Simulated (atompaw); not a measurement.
# A PAW (atompaw) potential for Ra, from input to tests

Aim: build the potential from the settings below, then test how well it stands in for the atom: scattering, ghost states and the plane-wave cutoff that it needs.

Method: atompaw 4.2.0.5, PBE, scalar-relativistic.

## (1) The atom and the settings

The settings as typed:

| Quantity | Value |
| --- | --- |
| element | radium (Ra, Z = 88) |
| type | PAW |
| frozen core | [Xe] 4f14 5d10 |
| valence charge | 10 |
| reference configuration | 6s2 6p6 6d0 7s1 7p0 (charge +1) |
| partial waves | 6s (bound): rc 2.95 bohr; 7s (bound): rc 2.20 bohr; 6p (bound): rc 3.00 bohr; 7p (bound, empty): rc 3.00 bohr; 6d (bound, empty): rc 3.00 bohr; 6d channel at 3.25 Ry: rc 3.00 bohr |
| local potential | troulliermartins scheme with l = 3 at 0 Ry, radius 2.10 bohr |
| core correction | smooth core density matched at 1.85 bohr |
| augmentation charge | gaussian compensation charge, radius 2.35 bohr; PAW radius 3.00 bohr; waves and projectors: modrrkj vanderbiltortho |

The outer shells as boxes (Hund's rule for the drawing; the calculation is spin-unpolarised):

```
[Xe] core
4f [↑↓][↑↓][↑↓][↑↓][↑↓][↑↓][↑↓]
5d [↑↓][↑↓][↑↓][↑↓][↑↓]
6s [↑↓]
6p [↑↓][↑↓][↑↓]
6d [  ][  ][  ][  ][  ]
7s [↑ ]
7p [  ][  ][  ]
```

An earlier all-electron run gives the scale for the radii.

All-electron outer shells of the reference configuration (PBE, scalar-relativistic, ld1.x):

```
shell  level (eV)  outermost node (bohr)  outermost maximum (bohr)
   5d      -74.92                   0.46                      0.88
   6s      -40.65                   0.86                      1.53
   6p      -22.20                   0.98                      1.84
   7s       -7.71                   1.98                      3.80
   6d       -6.12                   1.22                      2.82
   7p       -4.66                   2.51                      5.07
   5f       -2.32                   0.49                      1.49
```

## (2) Generating the potential

Ra.input

```
Ra 88
GGA-PBE scalarrelativistic loggrid 2001 logderivrange -5 5 251
7 7 6 4 0 0
7 0 1
7 1 0
6 2 0
0 0 0
c
c
c
c
c
v
v
c
c
c
c
v
v
c
c
c
v
c
2
3.00 2.35 2.10 1.85
n
n
y
3.25
n
modrrkj vanderbiltortho gaussian
3 0 troulliermartins
2.95
2.20
3.00
3.00
3.00
3.00
PWSCFOUT
UPFDX 0.0125d0 UPFXMIN -7.d0 UPFZMESH 88.d0
END
```

Run with:

```sh
$ atompaw < Ra.input > Ra.log
```

Output in the file Ra (summary file):

```text
 Completed calculations for Ra (AE)

 Exchange-correlation type: GGA, Perdew-Burke-Ernzerhof

 Radial integration grid is logarithmic 
 r0 =   7.8597703E-05 h =   6.9165979E-03   n =      2001 rmax =   8.0000000E+01

 Scalar relativistic calculation

 AEatom converged in  31 iterations
   nz     =  88.00
   delta  =       2.432323703311E-14

 All Electron Orbital energies:         
  n  l      occupancy      energy
  1  0      2.0000000E+00 -7.6622248E+03
  2  0      2.0000000E+00 -1.4084672E+03
  3  0      2.0000000E+00 -3.4969276E+02
  4  0      2.0000000E+00 -8.6113946E+01
  5  0      2.0000000E+00 -1.8241003E+01
  6  0      2.0000000E+00 -2.9874329E+00
  7  0      1.0000000E+00 -5.6643350E-01
  2  1      6.0000000E+00 -1.1861931E+03
  3  1      6.0000000E+00 -2.8728135E+02
  4  1      6.0000000E+00 -6.5703652E+01
  5  1      6.0000000E+00 -1.2152538E+01
  6  1      6.0000000E+00 -1.6314035E+00
  7  1      0.0000000E+00 -3.4222106E-01
  3  2      1.0000000E+01 -2.2957017E+02
  4  2      1.0000000E+01 -4.3955372E+01
  5  2      1.0000000E+01 -5.5063189E+00
  6  2      0.0000000E+00 -4.4990206E-01
  4  3      1.4000000E+01 -2.0450170E+01

 Total energy
   Total                    :   -49948.22475882685103

 ---
 Completed calculations for Ra (SC)

 Exchange-correlation type: GGA, Perdew-Burke-Ernzerhof

 Radial integration grid is logarithmic 
 r0 =   7.8597703E-05 h =   6.9165979E-03   n =      2001 rmax =   8.0000000E+01

 Scalar relativistic calculation

 SCatom converged in   4 iterations
   nz     =  88.00
   delta  =       3.638056690815E-15

 Valence Electron Orbital energies:         
  n  l      occupancy      energy
   6  0      2.0000000E+00 -2.9874329E+00
   7  0      1.0000000E+00 -5.6643350E-01
   6  1      6.0000000E+00 -1.6314035E+00
   7  1      0.0000000E+00 -3.4222106E-01
   6  2      0.0000000E+00 -4.4990206E-01

 Total energy
   Total                    :   -49948.22475881371793
   Valence                  :     -910.38677343191364

 PAW parameters: 
       lmax =            2
         rc =    3.0148020275862750     
        irc =         1527
   rc_shape =    2.3502677825783804     
    rc_vloc =    2.1040410237110052     
    rc_core =    1.8577314237711846     
   Vloc: Norm-conserving Troullier-Martins with l= 3;e=   0.0000E+00
   Projector type: modified RKKJ projectors + Vanderbilt ortho.
   Gaussian compensation charge shape with gausstol =   1.0000E-04

 Number of basis functions     6
 No.   n  nodes  l      Energy         Cp coeff         Occ
  1    6    5    0   -0.2987433E+01  0.8987110E+01  0.2000000E+01
  2    7    6    0   -0.5664335E+00  0.2497229E+02  0.1000000E+01
  3    6    4    1   -0.1631403E+01  0.6980876E+02  0.6000000E+01
  4    7    5    1   -0.3422211E+00  0.4172105E+03  0.0000000E+00
  5    6    3    2   -0.4499021E+00 -0.2981879E+02  0.0000000E+00
  6  999    4    2    0.3250000E+01 -0.1854072E+01  0.0000000E+00

 Eigenvalues of overlap operator (in the basis of projectors):
    1        4.51387794E-01
    2        8.59971675E-01
    3        3.10106681E+00
    4        4.76884750E+01
    5        1.48185588E+03
    6        2.53100131E+04

 Orbital leakage outside PAW augmentation regions
   orb  is_core?  %out_of_sphere
   1 0    T           0.00
   2 0    T           0.00
   3 0    T           0.00
   4 0    T           0.00
   5 0    T           0.00
   6 0    F           1.86
   7 0    F          84.66
   2 1    T           0.00
   3 1    T           0.00
   4 1    T           0.00
   5 1    T           0.00
   6 1    F          10.04
   7 1    F          94.41
   3 2    T           0.00
   4 2    T           0.00
   5 2    T           0.01
   6 2    F          60.30
   4 3    T           0.00

 Summary of PAW energies
   Total valence energy     :   -910.38678030115125
   Smooth energy            :     39.40410974580521
   One center               :   -949.79089004695641
   Smooth kinetic           :     10.02946373261188
   Vloc energy              :     -8.54705179491198
   Smooth exch-corr         :    -11.47662734249836
   One-center xc            :   -860.77161987631621
```

Wall time 10 s (1 thread, shared host).

All-electron and pseudo partial waves u(r) = r·R(r), from the program's wave files:

```
r (bohr)    7p AE    7p PS
   0.115  -0.0660   0.0033
   0.231   0.0673   0.0130
   0.346   0.0680   0.0286
   0.462  -0.0449   0.0492
   0.577  -0.1258   0.0735
   0.692  -0.1370   0.1001
   0.808  -0.0935   0.1279
   0.923  -0.0231   0.1547
   1.038   0.0529   0.1792
   1.154   0.1216   0.2002
   1.269   0.1752   0.2160
   1.385   0.2122   0.2259
   1.500   0.2323   0.2291
   1.615   0.2374   0.2252
   1.731   0.2295   0.2140
   1.846   0.2112   0.1961
   1.962   0.1843   0.1716
   2.077   0.1513   0.1419
   2.192   0.1139   0.1075
   2.308   0.0731   0.0693
   2.423   0.0310   0.0290
   2.538  -0.0117  -0.0126
   2.654  -0.0546  -0.0549
   2.769  -0.0963  -0.0963
   2.885  -0.1370  -0.1370
   3.000  -0.1756  -0.1756
```

## (3) Logarithmic derivatives

Taken from the files of the generation run. The phase is arctan(r·u′/u) with u = r·R, unwrapped, with energies in Ry. A pole is an energy at which the radial function vanishes at the test radius. The pseudo phase is shifted by a multiple of π to meet the all-electron one at the reference energy. Levels narrower than the energy grid can be missing from the poles. The last column is the largest difference on the grid between −1 and +1 Ry.

| channel | radius (bohr) | reference (Ry) | poles AE | poles PS | window around the reference with phases within 0.05 rad (Ry) | largest difference near zero (rad) |
| --- | --- | --- | --- | --- | --- | --- |
| s | 3.02 | -0.57 | -2.84, 2.98 | -2.84, 3.06 | the whole range | 0.007 |
| p | 3.02 | -0.34 | -1.18, 4.77 | -3.98, -1.18, 4.89 | above -4.0 | 0.004 |
| d | 3.02 | -0.45 | 1.01 | 0.92, 4.01 | below 2.1 | 0.017 |

Phases (rad) along the scan:

```
E (Ry)    d AE    d PS    s AE    s PS
 -5.00   1.411   1.409   1.385   1.387
 -4.52   1.400   1.399   1.365   1.367
 -4.04   1.387   1.386   1.333   1.334
 -3.56   1.371   1.371   1.252   1.254
 -3.08   1.350   1.350  -0.664  -0.662
 -2.60   1.322   1.322  -1.683  -1.683
 -2.12   1.279   1.279  -1.770  -1.770
 -1.64   1.206   1.207  -1.836  -1.835
 -1.16   1.048   1.052  -1.921  -1.921
 -0.68   0.504   0.513  -2.076  -2.076
 -0.20  -0.906  -0.918  -2.471  -2.470
  0.28  -1.372  -1.385  -3.529  -3.522
  0.76  -1.523  -1.538  -4.237  -4.231
  1.24  -1.606  -1.625  -4.473  -4.468
  1.72  -1.670  -1.700  -4.581  -4.577
  2.20  -1.737  -1.796  -4.645  -4.641
  2.68  -1.829  -1.998  -4.690  -4.685
  3.16  -2.008  -3.148  -4.725  -4.719
  3.64  -2.559  -4.478  -4.756  -4.750
  4.12  -3.855  -4.773  -4.788  -4.781
  4.60  -4.344  -5.342  -4.823  -4.815
```

## (4) Plane-wave convergence, by spherical Bessel functions

A separate test, outside the generator: the pseudo-atom's Hamiltonian at the reference potential is diagonalised in spherical Bessel functions j_l(qr) that vanish at 20 bohr, with q² up to the cutoff.

All-electron valence levels (Ry): 6s -2.9874, 7s -0.5664, 6p -1.6314, 7p -0.3422, 6d -0.4499. The lowest levels of each channel (Ry) by cutoff; the last column sums, over occupied levels, occupation times the distance from the level at 400 Ry. A positive value at high cutoff is not a bound level.

```
cutoff (Ry)     s #1     s #2     s #3     p #1     p #2     p #3     d #1     f #1  Σ f·Δε (mRy)
          8  -2.9871  -0.5666  -0.1910  -1.6312  -0.3420  -0.1164  -0.4498  -0.0997           2.2
         10  -2.9873  -2.0544  -0.5662  -1.6312  -0.3422  -0.1165  -0.4498  -0.1006           1.8
         12  -3.3620  -2.9872  -0.5664  -1.6313  -0.6046  -0.3420  -0.4499  -0.1017           1.5
         15  -4.1369  -2.9873  -0.5664  -2.2560  -1.6313  -0.3422  -0.4499  -0.1036           0.9
         18  -4.7874  -2.9874  -0.5664  -2.8586  -1.6314  -0.3422  -0.4499  -0.1054           0.4
         21  -5.0447  -2.9874  -0.5664  -3.2374  -1.6314  -0.3422  -0.4499  -0.1080           0.2
        400  -5.5381  -2.9874  -0.5664  -3.9860  -1.6314  -0.3422  -0.4499  -0.1706           0.0
```

The sum stays within 10 mRy from 8 Ry and within 1 mRy from 15 Ry. The sum leaves out empty levels, which can need more. Ghost test: ghost states, bound below the all-electron valence or empty levels of the same l: s at -75.3 eV, p at -54.2 eV.

## (5) Summary of results

| quantity | value |
| --- | --- |
| cutoffs for 10 and 1 mRy, occupied levels | 8 Ry and 15 Ry |
| bound ghosts | s at -75.35 eV, p at -54.23 eV |
| largest phase difference near zero energy, channels read | 0.017 rad |
| lowest eigenvalue of the overlap (Bessel basis) | 0.271 (s) |
| share of valence orbitals outside the PAW sphere | 6s 2 %, 7s 85 %, 6p 10 %, 7p 94 %, 6d 60 % |
| UPF file | written |

In words: A bound ghost (s, p) makes it unfit for use: electrons can fall into a state that the atom doesn't have. The potential is soft on the atom at that tolerance: the looser tolerance needs 8 Ry. Near zero energy the phases of the channels with partial waves agree within 0.017 rad. The pseudo curves have a pole with no partner nearby in the atom's: p at -3.98 Ry.
